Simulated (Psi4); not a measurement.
# Si2H2OF2 (SMILES F[Si]1(F)O[SiH2]1): HF/3-21G

Aim: the vertical singlet–triplet gap of Si2H2OF2 at HF/3-21G, from 2 runs. The job is set up through an ASE script.

The results are computed with Psi4 1.11.

## Step 1: Starting point

Si2H2OF2: 7 atoms, total charge 0, spin state singlet. SMILES: `F[Si]1(F)O[SiH2]1`. The coordinates come from a PBE0-D4/def2-TZVP relaxation.

Bond lengths: F1–Si2 1.578 Å, Si2–F3 1.578 Å, Si2–O4 1.648 Å, Si2–Si5 2.174 Å, O4–Si5 1.718 Å, Si5–H6 1.482 Å, Si5–H7 1.482 Å. Some angles: F1–Si2–F3 105.1°, F1–Si2–O4 114.7°, F1–Si2–Si5 127.3°, F3–Si2–O4 114.7°, F3–Si2–Si5 127.3°, O4–Si2–Si5 51.2°, Si2–O4–Si5 80.4°, Si2–Si5–O4 48.4°, Si2–Si5–H6 124.7°, Si2–Si5–H7 124.7°.

## Step 2: Energy and gradient at HF/3-21G

run.py

```python
import numpy as np
from ase.calculators.psi4 import Psi4
from ase import Atoms

mol = Atoms(['F', 'Si', 'F', 'O', 'Si', 'H', 'H'], positions=[
    [0.424200, -1.612100, 1.693800],
    [0.037900, -1.026000, 0.280100],
    [-0.194200, -2.288000, -0.639100],
    [1.103500, 0.077900, -0.322100],
    [-0.304800, 1.058600, -0.232800],
    [-0.202300, 2.188800, 0.720000],
    [-0.802800, 1.532800, -1.545500],
])
calc = Psi4(atoms=mol, method='scf', basis='3-21G', memory='2200MB', num_threads=1, charge=0, multiplicity=1, label='calc')
calc.psi4.set_options({'puream': True, 'e_convergence': 1e-09, 'd_convergence': 1e-08, 'scf_type': 'pk'})
mol.calc = calc

forces = mol.get_forces()
print(f'energy: {mol.get_potential_energy():.6f} eV')
print('forces / eV A^-1')
print(np.round(forces, 5))
```

Started as:

```console
python run.py
```

calc.dat:

```text
[...]
  Running in c1 symmetry.
[...]
  Nuclear repulsion =  309.676526440965517
[...]
  Multiplicity = 1
[...]
  Nalpha       = 28
  Nbeta        = 28
[...]
    Number of basis functions: 57
[...]
   @RHF iter   1:  -848.20844665793015   -7.79979e-01   9.48537e-03 DIIS/ADIIS
[...]
   @RHF iter  11:  -848.32928232927270   -8.75389e-12   7.60857e-09 DIIS
[...]
    Orbital Energies [Eh]
    ---------------------
    Doubly Occupied:
       1A    -68.450424     2A    -68.364029     3A    -26.175779
       4A    -26.175518     5A    -20.463640     6A     -6.247175
       7A     -6.174936     8A     -4.346038     9A     -4.343543
      10A     -4.342467    11A     -4.272415    12A     -4.269570
      13A     -4.268526    14A     -1.617754    15A     -1.592350
      16A     -1.363548    17A     -0.785793    18A     -0.756196
      19A     -0.703978    20A     -0.695144    21A     -0.683767
      22A     -0.651321    23A     -0.637263    24A     -0.612456
      25A     -0.569565    26A     -0.558194    27A     -0.474583
      28A     -0.389821
[...]
  @RHF Final Energy:  -848.32928232927270
   => Energetics <=
    Nuclear Repulsion Energy =            309.6765264409655174
    One-Electron Energy =               -1796.0400339378309127
    Two-Electron Energy =                 638.0342251675926946
    Total Energy =                       -848.3292823292727007
[...]
 Multipole Moments:
 ------------------------------------------------------------------------------------
     Multipole            Electronic (a.u.)      Nuclear  (a.u.)        Total (a.u.)
 ------------------------------------------------------------------------------------
 L = 1.  Multiply by 2.5417464519 to convert [e a0] to [Debye]
 Dipole X            :          0.0159612           -1.1641693           -1.1482081
 Dipole Y            :         -6.2846139            7.1914608            0.9068469
 Dipole Z            :          1.8161079           -1.7743852            0.0417227
 Magnitude           :                                                    1.4637260
[...]
  -Total Gradient:
     Atom            X                  Y                   Z
    ------   -----------------  -----------------  -----------------
       1       -0.004632473249     0.012419961888    -0.024802057689
       2        0.003598053906    -0.003614009884     0.000131324031
       3        0.005662793480     0.023635568139     0.014043047849
       4       -0.019575500107     0.000454133034     0.005059821814
       5        0.009561896556    -0.041096847948     0.009410030075
       6        0.003096804584     0.004526449128    -0.000403289327
       7        0.002288424831     0.003674745647    -0.003438876753
[...]
```

On the terminal:

```text
energy: -23084.215577 eV
forces / eV A^-1
[[ 0.23821 -0.63866  1.27537]
 [-0.18502  0.18584 -0.00675]
 [-0.29119 -1.21539 -0.72212]
 [ 1.00661 -0.02335 -0.26019]
 [-0.49169  2.11328 -0.48388]
 [-0.15924 -0.23276  0.02074]
 [-0.11768 -0.18896  0.17683]]
```

Wall time 1.7 s (1 thread of Intel Xeon 6975P-C (Granite Rapids), shared host); peak memory 0.21 GiB.

## Step 3: The triplet at the same level

run.py

```python
import numpy as np
from ase.calculators.psi4 import Psi4
from ase import Atoms

a = Atoms(['F', 'Si', 'F', 'O', 'Si', 'H', 'H'], positions=[
    [0.424200, -1.612100, 1.693800],
    [0.037900, -1.026000, 0.280100],
    [-0.194200, -2.288000, -0.639100],
    [1.103500, 0.077900, -0.322100],
    [-0.304800, 1.058600, -0.232800],
    [-0.202300, 2.188800, 0.720000],
    [-0.802800, 1.532800, -1.545500],
])
calc = Psi4(atoms=a, method='scf', basis='3-21G', memory='2200MB', num_threads=1, charge=0, multiplicity=3, label='f2h2osi2', reference='uhf')
calc.psi4.set_options({'puream': True, 'e_convergence': 1e-09, 'd_convergence': 1e-08, 'scf_type': 'pk', 'maxiter': 100})
a.calc = calc

forces = a.get_forces()
print(f'energy: {a.get_potential_energy():.6f} eV')
print('forces / eV A^-1')
print(np.round(forces, 5))
```

Started as:

```console
python run.py
```

f2h2osi2.dat:

```text
[...]
  Running in c1 symmetry.
[...]
  Nuclear repulsion =  309.676526440965517
[...]
  Multiplicity = 3
[...]
  Nalpha       = 29
  Nbeta        = 27
[...]
    Number of basis functions: 57
[...]
   @UHF iter   1:  -848.03168900290734   -6.03221e-01   9.14509e-03 ADIIS/DIIS
[...]
   @UHF iter  17:  -848.18689729177402   -4.54747e-12   9.35653e-09 DIIS
[...]
   @S^2 Observed:                2.020435150E+00
[...]
    Orbital Energies [Eh]
    ---------------------
    Alpha Occupied:
       1A    -68.440313     2A    -68.353694     3A    -26.168787
       4A    -26.168525     5A    -20.561265     6A     -6.246999
       7A     -6.171054     8A     -4.344964     9A     -4.338379
      10A     -4.336930    11A     -4.272562    12A     -4.263461
      13A     -4.262553    14A     -1.618784    15A     -1.593119
      16A     -1.456634    17A     -0.832054    18A     -0.791655
      19A     -0.719612    20A     -0.715693    21A     -0.690959
      22A     -0.659094    23A     -0.654645    24A     -0.636490
      25A     -0.615898    26A     -0.615854    27A     -0.501857
      28A     -0.484283    29A     -0.232990
    Alpha Virtual:
[...]
  @UHF Final Energy:  -848.18689729177402
   => Energetics <=
    Nuclear Repulsion Energy =            309.6765264409655174
    One-Electron Energy =               -1795.5122668553358380
    Two-Electron Energy =                 637.6488431225963041
    Total Energy =                       -848.1868972917740166
  UHF NO Occupations:
  HONO-2 :   27  A 1.9920261
  HONO-1 :   28  A 1.0000000
  HONO-0 :   29  A 1.0000000
  LUNO+0 :   30  A 0.0079739
  LUNO+1 :   31  A 0.0011273
[...]
 Multipole Moments:
 ------------------------------------------------------------------------------------
     Multipole            Electronic (a.u.)      Nuclear  (a.u.)        Total (a.u.)
 ------------------------------------------------------------------------------------
 L = 1.  Multiply by 2.5417464519 to convert [e a0] to [Debye]
 Dipole X            :          0.6472870           -1.1641693           -0.5168823
 Dipole Y            :         -6.4206427            7.1914608            0.7708181
 Dipole Z            :          1.6882181           -1.7743852           -0.0861671
 Magnitude           :                                                    0.9320690
[...]
  -Total Gradient:
     Atom            X                  Y                   Z
    ------   -----------------  -----------------  -----------------
       1       -0.026077138804     0.015462021344    -0.034414274929
       2        0.016934916826     0.124608611242    -0.040534151287
       3       -0.009164282646     0.033924187940     0.029408353254
       4        0.001138719436    -0.007227448261     0.001793615062
       5        0.039023215159    -0.172725827030     0.039719625319
       6       -0.011700892095     0.002120127170    -0.000908251463
       7       -0.010154537875     0.003838327601     0.004935084043
[...]
```

The script printed:

```text
energy: -23080.341083 eV
forces / eV A^-1
[[ 1.34094 -0.79509  1.76965]
 [-0.87083 -6.40763  2.08435]
 [ 0.47125 -1.74445 -1.51224]
 [-0.05856  0.37165 -0.09223]
 [-2.00665  8.88192 -2.04247]
 [ 0.60168 -0.10902  0.0467 ]
 [ 0.52217 -0.19737 -0.25377]]
```

Run time: 1.7 s. Hardware: 1 thread of Intel Xeon 6975P-C (Granite Rapids), shared host; peak memory 0.21 GiB.

## Step 4: Summary of results

Level: HF/3-21G.

```
                                        quantity          value
                           singlet: total energy  -848.32928 Eh
                          singlet: dipole moment         3.72 D
                            singlet: HOMO energy      -10.61 eV
                            singlet: LUMO energy        1.64 eV
                          singlet: HOMO–LUMO gap       12.25 eV
               singlet: largest force on an atom     2.223 eV/Å
                           triplet: total energy  -848.18690 Eh
                          triplet: dipole moment         2.37 D
     triplet: HOMO energy (highest over α and β)       -6.34 eV
      triplet: LUMO energy (lowest over α and β)       -1.65 eV
                                   triplet: ⟨S²⟩          2.020
               triplet: largest force on an atom     9.332 eV/Å
vertical energy of the triplet above the singlet       3.874 eV
```

At this shape the triplet lies 3.87 eV (374 kJ/mol) above the singlet. The largest force (singlet) is 2.22 eV/Å: the shape isn't a stationary point for this species at this level.
